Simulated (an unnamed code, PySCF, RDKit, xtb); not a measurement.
# C2H2NSi+: from the formula to a structure

Task: start from the formula C2H2NSi+ (charge +1), draw up candidate structures, narrow them down in stages, and characterise the one that lies lowest at 298.15 K.

The funnel: GFN2-xTB relaxations, single points with a density functional, relaxations at PBE0-D3(BJ)/pcseg-1, harmonic vibrations, and a last energy at a higher level. All values are calculated.

7 further runs of the same task are left out: 1 that didn't finish, 6 set aside as unsound or not needed.

### Step 1. Possible bonding patterns

A program enumerates the bonding patterns with one Lewis structure each (two rings at most, one unusual centre or charged pair), with their diastereomers. O–O, O–halogen and N–halogen bonds and N–N–N chains are not drawn. That gives 99 candidates.

c013 [C-]1=[Si]2[CH+][N@H+]12; c014 [C]=C[Si]#[NH+]; c028 C1=C2[NH+]=[Si]12; c037 N#CC=[SiH+]; c040 [Si]=C1C=[NH+]1 (triplet); c050 C#C[NH+]=[Si] (triplet); c056 [C+]#[Si]N=C; c073 C1=C2[Si][N@H+]12 (triplet); c075 [C]=C[N+]#[SiH]; c078 [NH2+]1C2=[Si]=C12; c080 [C-]#[N+]C=[SiH+]; c088 C#[N+]C=[Si] (triplet); c108 [C+]#CN[SiH]; c141 C1=[N+]2[Si][C@H]12 (triplet); c148 C1=[N+]2C=[Si]12; c152 [C-]1=C2[SiH+][N@H+]12; c162 [CH+]=CN=[Si] (triplet); c167 [CH+]=CN=[Si]; c173 [C+]1=CN=[SiH]1; c175 [NH+]#CC=[Si] (triplet); c182 N1C2=[Si+][C@H]12; c195 C#C[Si]#[NH+]; c206 [C-]1=[N+]2[CH+][Si@H]12; c222 C1=C2[Si][N@H+]12; c225 [C+]1=[SiH][C-]=[NH+]1; c231 [C+]1=[Si]2N[C@H]12; c243 C=NC#[Si+]; c249 [N+]1=C2[SiH2]C=12; c251 [CH+]=[SiH]C#N; c266 [C]=[NH+][Si]#C (triplet); c284 N=C1[C+]=[SiH]1; c293 [NH+]#CC=[Si]; c303 [C+]#[SiH-][N+]#C; c306 C1=[N+]2[Si][C@H]12; c310 [C]=[N+]1C=[SiH]1 (triplet); c314 [NH2+]=C=C=[Si] (triplet); c315 C1=C2[SiH]=[N+]12; c336 C#[N+]C#[SiH]; c338 [C]=C[Si]#[NH+] (triplet); c343 [C+]#CN[SiH] (triplet); and 59 more.

Candidates are built by distance geometry, with a force field where one applies, in up to four conformers (letters a to d). 9 starts with atoms placed at random are added, to find patterns that the rules miss.

### Step 2. Search with GFN2-xTB

All 110 starts are relaxed the same way. One of them, c572a (enumerated, embedded by distance geometry and MMFF94), in full:

start.xyz

```xyz
6
c572a
C     -3.797701     1.214305    -0.440246
C     -1.748448     2.634554    -0.107622
N     -2.764385     1.762910     0.466281
Si    -0.416868     3.721774    -0.850832
H     -4.531431     0.824053    -1.073954
H     -2.711053     1.554224     1.444657
```

Command:

```
xtb start.xyz --gfn 2 --opt --chrg 1
```

Standard output, shortened:

```text
* xtb version 6.7.1
[...]
          :  # basis functions                  24          :
[...]
          :  # electrons                        18          :
[...]
          :  Hamiltonian                  GFN2-xTB          :
[...]
          :  net charge                          1          :
          :  unpaired electrons                  0          :
[...]
   *** convergence criteria satisfied after 21 iterations ***
[...]
   *** GEOMETRY OPTIMIZATION CONVERGED AFTER 26 ITERATIONS ***
[...]
   *** convergence criteria satisfied after 3 iterations ***
[...]
         ::                     SUMMARY                     ::
         :::::::::::::::::::::::::::::::::::::::::::::::::::::
         :: total energy              -9.347814363344 Eh    ::
         :: gradient norm              0.000324989670 Eh/a0 ::
         :: HOMO-LUMO gap              1.521085368510 eV    ::
         ::.................................................::
         :: SCC energy                -9.485095792841 Eh    ::
         :: -> isotropic ES            0.103572010576 Eh    ::
         :: -> anisotropic ES         -0.008562679860 Eh    ::
         :: -> anisotropic XC         -0.000449113198 Eh    ::
         :: -> dispersion             -0.002933236649 Eh    ::
         :: repulsion energy           0.137281429497 Eh    ::
         :: add. restraining           0.000000000000 Eh    ::
         :: total charge               1.000000000000 e     ::
         :::::::::::::::::::::::::::::::::::::::::::::::::::::
[...]
         9        2.0000           -0.5727418             -15.5851 (HOMO)
        10                         -0.5168429             -14.0640 (LUMO)
[...]
     #   Z          covCN         q      C6AA      α(0)
     1   6 C        2.818     0.129    25.163     8.219
     2   6 C        2.762    -0.028    28.675     8.769
     3   7 N        2.667    -0.099    23.188     7.152
     4  14 Si       0.885     0.621   211.008    31.566
     5   1 H        0.927     0.155     1.357     1.822
     6   1 H        0.860     0.221     1.003     1.569
[...]
     #   Z sym  total        # sym  WBO       # sym  WBO       # sym  WBO
 ---------------------------------------------------------------------------
     1   6 C    3.880 --     2 C    1.553     3 N    1.280     5 H    0.938
                             4 Si   0.105
     2   6 C    3.876 --     1 C    1.553     4 Si   1.418     3 N    0.872
     3   7 N    3.343 --     1 C    1.280     6 H    0.900     2 C    0.872
                             4 Si   0.279
     4  14 Si   1.839 --     2 C    1.418     3 N    0.279     1 C    0.105
     5   1 H    0.976 --     1 C    0.938
     6   1 H    0.951 --     3 N    0.900
 ---------------------------------------------------------------------------
[...]
molecular dipole:
                 x           y           z       tot (Debye)
 q only:       -3.399       4.900      -0.950
   full:       -3.385       4.613      -0.941      14.737
molecular quadrupole (traceless):
[...]
          | TOTAL ENERGY               -9.347814363344 Eh   |
          | GRADIENT NORM               0.000324989670 Eh/α |
          | HOMO-LUMO GAP               1.521085368510 eV   |
           -------------------------------------------------
[...]
```

### Step 3. Distinct minima at GFN2-xTB

109 of the 110 relaxations converged; 46 ended on a minimum already found. 63 distinct structures remain, the lowest 22 here:

| label | start | SMILES after | spin | energy (kcal/mol) | note |
| --- | --- | --- | --- | --- | --- |
| c389a | drawn | C=C=[N+]=[Si] | singlet | 0.0 | bonds changed |
| c567 | random and drawn | C#C[NH+]=[Si] | singlet | 20.2 |  |
| c677a | drawn | [NH+]#CC=[Si] | singlet | 20.6 | bonds changed |
| c869a | drawn | [NH2][C][C][Si] ‡ | singlet | 21.5 |  |
| c075a | drawn | C#C[N+]#[SiH] | singlet | 24.7 | bonds changed |
| c299 | random and drawn | C#C[Si]#[NH+] | singlet | 30.8 |  |
| c934 | random and drawn | [CH2][N][C][Si] ‡ | singlet | 32.3 |  |
| c494a | drawn | [NH][C][C][SiH] ‡ | singlet | 32.9 |  |
| c605a | drawn | C#[N+]C=[Si] | singlet | 33.8 | bonds changed |
| c915a | drawn | [Si]=[N+]1C=C1 | singlet | 36.7 |  |
| c749a | drawn | C#[N+]C#[SiH] | singlet | 47.2 | bonds changed |
| c037a | drawn and random | N#CC=[SiH+] | singlet | 49.8 |  |
| c518a | drawn | C=C=[N+]=[Si] | triplet | 55.9 |  |
| c587a | drawn | C1=[N+]2[Si][C@H]12 | singlet | 61.5 | bonds changed |
| c970 | random | [Si][CH]1[CH][N]1 ‡ | singlet | 62.1 |  |
| c594a | drawn | C#C[N+]#[SiH] | triplet | 66.7 | bonds changed |
| c414a | drawn | C=[Si+]C#N | singlet | 67.5 |  |
| c572a | drawn | [Si]=C1C=[NH+]1 | singlet | 68.7 | bonds changed |
| c231a | drawn | [C]1[CH][NH][Si]1 ‡ | singlet | 72.0 |  |
| c393a | drawn | [C][N][Si][CH2] ‡ | singlet | 72.2 |  |
| c904a | drawn | [CH2]1[C]2[Si][N]12 ‡ | singlet | 72.3 | bonds changed |
| c865a | drawn | [C][N][CH][SiH] ‡ | singlet | 74.2 | bonds changed |

‡ marks the bonded skeleton alone, with all bonds drawn single: no Lewis structure was assigned that passes a check against the bond lengths.

GFN2-xTB has no spin polarisation, so it can't rank spin states and is rough for open shells.

### Step 4. Screening with a density functional

A choice of the minima (the low ones first, few conformers of a pattern, up to a cap) and the lowest that fell apart get a single point at r2SCAN-D4/def2-SVP on the tight-binding geometry, and one at HF/STO-3G for comparison. The lowest singlets are also tried as triplets at the same geometry (label ending in t). The first, c389a:

input.yaml

```yaml
crystal:
  periodic: [false, false, false]
  atoms:
    - {symbol: C, position_ang: [-3.684090, 1.524750, -0.422415]}
    - {symbol: C, position_ang: [-2.554209, 1.996097, -0.062095]}
    - {symbol: N, position_ang: [-1.468501, 2.447414, 0.282599]}
    - {symbol: Si, position_ang: [-0.009614, 3.070783, 0.733038]}
    - {symbol: H, position_ang: [-4.066517, 0.587224, -0.048694]}
    - {symbol: H, position_ang: [-4.325645, 2.038249, -1.122293]}
basis:
  gaussian: {orbitals: def2-SVP}
total_charge: 1
scf: {lower_state_search: off}
hamiltonian: {xc: {name: r2SCAN}, dispersion: d4}
```

Command:

```
dft run input.yaml --threads 2 --pin off --max-ram 4350MiB --events-out events.jsonl --progress --plain --runs-dir runs
```

Standard output, shortened:

```text
Warning: RAYON_NUM_THREADS=2 ignored (pool sized by the plan → 2); use --threads N
Functional definition: r2SCAN
  name "r2SCAN"
[...]
800 factors; their error is unknown
[...]
mean field -11456.56779784 eV, -421.0211010302 hartree, gradient 7.7e-6 eV, S^2 0.000000; 0 other end points of the search recorded, 0 dependent functions left out
reference -11456.56780665 eV, -421.0211013539 hartree; 17, 17 occupied and 53, 53 virtual orbitals, 800 factors
Total energy: -11456.59297435 eV, -421.0220262498 hartree
Checks for a lower state left out: stability, starts, cluster_reference, orbital_swaps, neighbouring_geometries, increment
```

It took 2.6 s on 2 threads of AMD EPYC (Zen 3), shared host; peak memory 0.11 GiB.

Relative energies in kcal/mol, each column from its lowest structure that stays in one piece:

| label | SMILES | spin | GFN2-xTB | HF/STO-3G | r2SCAN-D4/def2-SVP |
| --- | --- | --- | --- | --- | --- |
| c389a | C=C=[N+]=[Si] | singlet | 0.0 | 0.0 | 0.0 |
| c677a | [NH+]#CC=[Si] | singlet | 20.6 | 27.6 | 15.9 |
| c869a | [NH2][C][C][Si] ‡ | singlet | 21.5 | 21.7 | 16.4 |
| c567 | C#C[NH+]=[Si] | singlet | 20.2 | 15.6 | 34.9 |
| c389at | C=C=[N+]=[Si] | triplet | – | – | 42.0 |
| c677at | [NH+]#CC=[Si] | triplet | – | – | 68.5 |
| c869at | [NH2][C][C][Si] ‡ | triplet | – | – | 68.8 |
| c075a | C#C[N+]#[SiH] | singlet | 24.7 | 99.4 | 72.2 |

‡ marks the bonded skeleton alone, with all bonds drawn single: no Lewis structure was assigned that passes a check against the bond lengths.

### Step 5. Third filter: density-functional geometries

3 candidates are relaxed at PBE0-D3(BJ)/pcseg-1 (chosen among the lowest in one piece). The first, c389a:

input.yaml

```yaml
crystal:
  periodic: [false, false, false]
  atoms:
    - {symbol: C, position_ang: [-3.684090, 1.524750, -0.422415]}
    - {symbol: C, position_ang: [-2.554209, 1.996097, -0.062095]}
    - {symbol: "N", position_ang: [-1.468501, 2.447414, 0.282599]}
    - {symbol: Si, position_ang: [-0.009614, 3.070783, 0.733038]}
    - {symbol: H, position_ang: [-4.066517, 0.587224, -0.048694]}
    - {symbol: H, position_ang: [-4.325645, 2.038249, -1.122293]}
basis:
  gaussian:
    orbitals: pcseg-1.json
total_charge: 1
hamiltonian:
  xc: {name: PBE0}
  dispersion: d3bj
scf:
  lower_state_search: off
relax:
  f_tol: 0.003
```

The basis set pcseg-1 is read from a file made from the Basis Set Exchange's data (not shown).

Command:

```
dft run input.yaml --threads 2 --pin off --max-ram 4350MiB --events-out events.jsonl --progress --plain --runs-dir runs
```

Standard output, shortened:

```text
Warning: RAYON_NUM_THREADS=2 ignored (pool sized by the plan → 2); use --threads N
[...]
Functional definition: PBE0
  name "PBE0"
[...]
767 factors; integrals over basis functions are off by at most 2.3e-4 eV
[...]
mean field -11455.80665871 eV, -420.9931296828 hartree, gradient 5.2e-6 eV, S^2 0.000000; 0 other end points of the search recorded, 0 dependent functions left out
[...]
reference -11455.80668501 eV, -420.9931306493 hartree; 17, 17 occupied and 53, 53 virtual orbitals, 767 factors
relax step   1: F+E_penalty+E_count = -11455.91141961 eV  Δ(F+E_penalty+E_count) = +0.000e0 eV  max|allowed force component| = 8.213e-1 eV/Å  Δτ_max = 0.0000 Å  (15 SCF iters, accepted)
[...]
relax step   6: F+E_penalty+E_count = -11455.93783756 eV  Δ(F+E_penalty+E_count) = -1.838e-4 eV  max|allowed force component| = 3.794e-2 eV/Å  Δτ_max = 0.0022 Å  (15 SCF iters, accepted)
[...]
relax step   7: F+E_penalty+E_count = -11455.93785054 eV  Δ(F+E_penalty+E_count) = -1.298e-5 eV  max|allowed force component| = 1.458e-3 eV/Å  Δτ_max = 0.0005 Å  (14 SCF iters, accepted)
Total energy: -11455.93787695 eV, -420.9979518645 hartree
Atom 0 at    -3.700860     1.518627    -0.427536 Å, force    -0.001458    -0.000457    -0.000427 eV/Å
Atom 1 at    -2.555985     1.997946    -0.065940 Å, force    -0.000044    -0.000116    -0.000223 eV/Å
Atom 2 at    -1.467326     2.453773     0.277820 Å, force     0.000971     0.000446     0.000545 eV/Å
Atom 3 at    -0.011394     3.063458     0.737660 Å, force     0.000058    -0.000025    -0.000031 eV/Å
Atom 4 at    -4.048503     0.564949    -0.023441 Å, force     0.000261     0.000609    -0.000256 eV/Å
Atom 5 at    -4.324508     2.065765    -1.138423 Å, force     0.000212    -0.000456     0.000392 eV/Å
Dipole moment:     0.170868     0.071584     0.053983 e Å
Checks for a lower state left out: stability, starts, cluster_reference, orbital_swaps, neighbouring_geometries, increment
```

Run time: 25 s. Hardware: 2 threads of AMD EPYC (Zen 3), shared host; peak memory 0.14 GiB.

Energy change by step (eV): 0.0000, -0.0208, 0.0544, -0.0258, -0.0262, -0.0264, -0.0264.

After the run. Bond lengths: C1–C2 1.293 Å, C2–N3 1.229 Å, N3–Si4 1.644 Å, C1–H5 1.093 Å, C1–H6 1.093 Å. Angles: C1–C2–N3 180.0°, C2–N3–Si4 180.0°, C2–C1–H5 120.1°, C2–C1–H6 120.1°, H5–C1–H6 119.7°.

### Step 6. After refinement

| label | spin | r2SCAN-D4/def2-SVP (kcal/mol) | PBE0-D3(BJ)/pcseg-1, relaxed (kcal/mol) | time |
| --- | --- | --- | --- | --- |
| c389a | singlet | 0.0 | 0.0 | 25 s |
| c677a | singlet | 15.9 | 13.6 | 2.2 min |
| c869a | singlet | 16.4 | 15.4 | 25 s |

c389a: Bond lengths: C1–C2 1.293 Å, C2–N3 1.229 Å, N3–Si4 1.644 Å, C1–H5 1.093 Å, C1–H6 1.093 Å. Angles: C1–C2–N3 180.0°, C2–N3–Si4 180.0°, C2–C1–H5 120.1°, C2–C1–H6 120.1°, H5–C1–H6 119.7°.

c677a: Bond lengths: C1–C2 1.362 Å, C1–N3 1.158 Å, C2–Si4 1.763 Å, N3–H5 1.007 Å, C2–H6 1.102 Å. Angles: C1–C2–Si4 131.1°, C2–C1–N3 178.3°, C1–C2–H6 114.7°, Si4–C2–H6 114.2°, C1–N3–H5 177.9°.

c869a: Bond lengths: C1–C2 1.246 Å, C1–N3 1.284 Å, C2–Si4 1.738 Å, N3–H5 1.019 Å, N3–H6 1.019 Å. Angles: C1–C2–Si4 180.0°, C2–C1–N3 180.0°, C1–N3–H5 121.1°, C1–N3–H6 121.1°, H5–N3–H6 117.8°.

### Step 7. Are they minima? Harmonic frequencies

The lowest few in one piece go on as finalists. Harmonic vibrations at PBE0-D3(BJ)/pcseg-1 test each finalist and give the zero-point energy and the thermal terms. The first, c389a:

input.yaml

```yaml
crystal:
  periodic: [false, false, false]
  atoms:
    - {symbol: C, position_ang: [-3.700860, 1.518627, -0.427536]}
    - {symbol: C, position_ang: [-2.555985, 1.997946, -0.065940]}
    - {symbol: "N", position_ang: [-1.467326, 2.453773, 0.277820]}
    - {symbol: Si, position_ang: [-0.011394, 3.063458, 0.737660]}
    - {symbol: H, position_ang: [-4.048503, 0.564949, -0.023441]}
    - {symbol: H, position_ang: [-4.324508, 2.065765, -1.138423]}
basis:
  gaussian:
    orbitals: pcseg-1.json
total_charge: 1
hamiltonian:
  xc: pbe0
  dispersion: d3bj
scf:
  lower_state_search: off
phonons: {}
```

The basis set pcseg-1 is read from a file made from the Basis Set Exchange's data (not shown).

Command:

```
dft run input.yaml --threads 2 --pin off --max-ram 4350MiB --events-out events.jsonl --progress --plain --runs-dir runs
```

Standard output, shortened:

```text
Warning: RAYON_NUM_THREADS=2 ignored (pool sized by the plan → 2); use --threads N
[... 2 set-up lines as earlier in the session ...]
[...]
767 factors; integrals over basis functions are off by at most 2.4e-4 eV
[...]
mean field -11455.83322957 eV, -420.9941061440 hartree, gradient 1.5e-6 eV, S^2 0.000000; 0 other end points of the search recorded, 0 dependent functions left out
[...]
reference -11455.83325599 eV, -420.9941071148 hartree; 17, 17 occupied and 53, 53 virtual orbitals, 767 factors
[...]
767 factors; integrals over basis functions are off by at most 2.4e-4 eV
mean field -11455.83298306 eV, -420.9940970850 hartree, gradient 9.3e-7 eV, S^2 0.000000; 0 other end points of the search recorded, 0 dependent functions left out
[...]
reference -11455.83300947 eV, -420.9940980557 hartree; 17, 17 occupied and 53, 53 virtual orbitals, 767 factors
[...]
767 factors; integrals over basis functions are off by at most 2.4e-4 eV
[...]
reference -11455.83321084 eV, -420.9941054557 hartree; 17, 17 occupied and 53, 53 virtual orbitals, 767 factors
Total energy: -11455.93787694 eV, -420.9979518640 hartree
Atom 0 at    -3.700860     1.518627    -0.427536 Å, force    -0.001425    -0.000410    -0.000435 eV/Å
Atom 1 at    -2.555985     1.997946    -0.065940 Å, force    -0.000133    -0.000160    -0.000250 eV/Å
Atom 2 at    -1.467326     2.453773     0.277820 Å, force     0.001016     0.000468     0.000560 eV/Å
Atom 3 at    -0.011394     3.063458     0.737660 Å, force     0.000062    -0.000024    -0.000030 eV/Å
Atom 4 at    -4.048503     0.564949    -0.023441 Å, force     0.000256     0.000593    -0.000250 eV/Å
Atom 5 at    -4.324508     2.065765    -1.138423 Å, force     0.000223    -0.000468     0.000405 eV/Å
Dipole moment:     0.170869     0.071585     0.053984 e Å
Vibrations: 146.56 171.98 423.37 511.02 678.58 785.13 924.56 1271.52 1455.98 2106.25 3157.76 3256.74 cm⁻¹, zero-point energy 0.923029 eV
Checks for a lower state left out: stability, starts, cluster_reference, orbital_swaps, neighbouring_geometries, increment
```

It took 1.8 min on 2 threads of AMD EPYC (Zen 3), shared host; peak memory 0.14 GiB.

### Step 8. Zero-point energy and free-energy terms

At 298.15 K and 1 atm, ideal gas, rigid rotor and harmonic oscillator:

| label | SMILES | spin | point group | lowest mode (cm⁻¹) | zero-point (kcal/mol) | G − E (kcal/mol) |
| --- | --- | --- | --- | --- | --- | --- |
| c389a | C=C=[N+]=[Si] | singlet | C2v | 147 | 21.3 | 4.9 |
| c677a | [NH+]#CC=[Si] | singlet | Cs | 71 | 20.8 | 3.1 |
| c869a | [NH2+]=C=C=[Si] | singlet | C2v | 138 | 22.5 | 5.9 |

### Step 9. Energies at the top level

Single points at CCSD(T)/def2-TZVPP on the refined geometries decide the order.

c389a, CCSD(T)/def2-TZVPP:

Edit input.yaml of step 7 so:

```diff
@@ -11,9 +11,6 @@
   gaussian:
-    orbitals: pcseg-1.json
+    orbitals: def2-TZVPP
 total_charge: 1
-hamiltonian:
-  xc: pbe0
-  dispersion: d3bj
-scf:
-  lower_state_search: off
-phonons: {}
+correlation:
+  method: ccsd_t
+  frozen_orbitals: {Si: 5, C: 1, "N": 1, H: 0}
```

Command:

```
dft run input.yaml --threads 2 --pin off --max-ram 4350MiB --events-out events.jsonl --progress --plain --runs-dir runs
```

Standard output, shortened:

```text
Warning: RAYON_NUM_THREADS=2 ignored (pool sized by the plan → 2); use --threads N
Functional definition: HF
  name "HF"
[...]
988 factors; integrals over basis functions are off by at most 7.0e-4 eV
[...]
mean field -11429.70873352 eV, -420.0340486221 hartree, gradient 6.8e-6 eV, S^2 0.000000; 1 other end points of the search recorded, 0 dependent functions left out
8 core orbitals not correlated: weight in the atoms' cores, before any rotation towards them, 1.000 or more for the frozen orbitals, at most 0.000 for the correlated occupied ones
reference -11429.70873352 eV, -420.0340486221 hartree; 9, 9 occupied and 146, 146 virtual orbitals, 988 factors
second order -15.30195880 eV of doubles, -0.00000000 eV of singles
cycle   1  -15.30810406 eV  change   -6.1e-3 eV  update   1.2e-1
[...]
cycle  11  -15.94551237 eV  change    8.9e-7 eV  update   1.4e-5
perturbative correction -0.86914515 eV, -0.0319404950 hartree
Total energy: -11446.52339104 eV, -420.6519758884 hartree
```

It took 61 s on 2 threads of AMD EPYC (Zen 3), shared host; peak memory 1.2 GiB.

### Step 10. c677a at CCSD(T)/def2-TZVPP

input.yaml

```yaml
crystal:
  periodic: [false, false, false]
  atoms:
    - {symbol: C, position_ang: [-2.786803, 2.329730, -0.156266]}
    - {symbol: C, position_ang: [-2.548920, 1.034586, 0.191200]}
    - {symbol: "N", position_ang: [-2.962657, 3.428762, -0.474386]}
    - {symbol: Si, position_ang: [-1.406285, -0.145195, -0.449359]}
    - {symbol: H, position_ang: [-3.147809, 4.384283, -0.734338]}
    - {symbol: H, position_ang: [-3.176272, 0.655602, 1.013638]}
basis:
  gaussian:
    orbitals: def2-TZVPP
total_charge: 1
correlation:
  method: ccsd_t
  frozen_orbitals: {Si: 5, C: 1, "N": 1, H: 0}
```

Command:

```
dft run input.yaml --threads 2 --pin off --max-ram 4350MiB --events-out events.jsonl --progress --plain --runs-dir runs
```

Standard output, shortened:

```text
Warning: RAYON_NUM_THREADS=2 ignored (pool sized by the plan → 2); use --threads N
[... 2 set-up lines as earlier in the session ...]
[...]
990 factors; integrals over basis functions are off by at most 9.6e-4 eV
[...]
mean field -11428.99394758 eV, -420.0077807232 hartree, gradient 2.4e-6 eV, S^2 0.000000; 1 other end points of the search recorded, 0 dependent functions left out
8 core orbitals not correlated: weight in the atoms' cores, before any rotation towards them, 1.000 or more for the frozen orbitals, at most 0.000 for the correlated occupied ones
reference -11428.99394758 eV, -420.0077807232 hartree; 9, 9 occupied and 146, 146 virtual orbitals, 990 factors
second order -15.52612242 eV of doubles, -0.00000000 eV of singles
cycle   1  -15.44656978 eV  change    8.0e-2 eV  update   1.1e-1
[...]
cycle  11  -16.07793555 eV  change    1.0e-5 eV  update   1.1e-5
perturbative correction -0.86626784 eV, -0.0318347558 hartree
Total energy: -11445.93815097 eV, -420.6304687126 hartree
```

Run time: 59 s. Hardware: 2 threads of AMD EPYC (Zen 3), shared host; peak memory 1.2 GiB.

(Continued in part 2 of 2.)
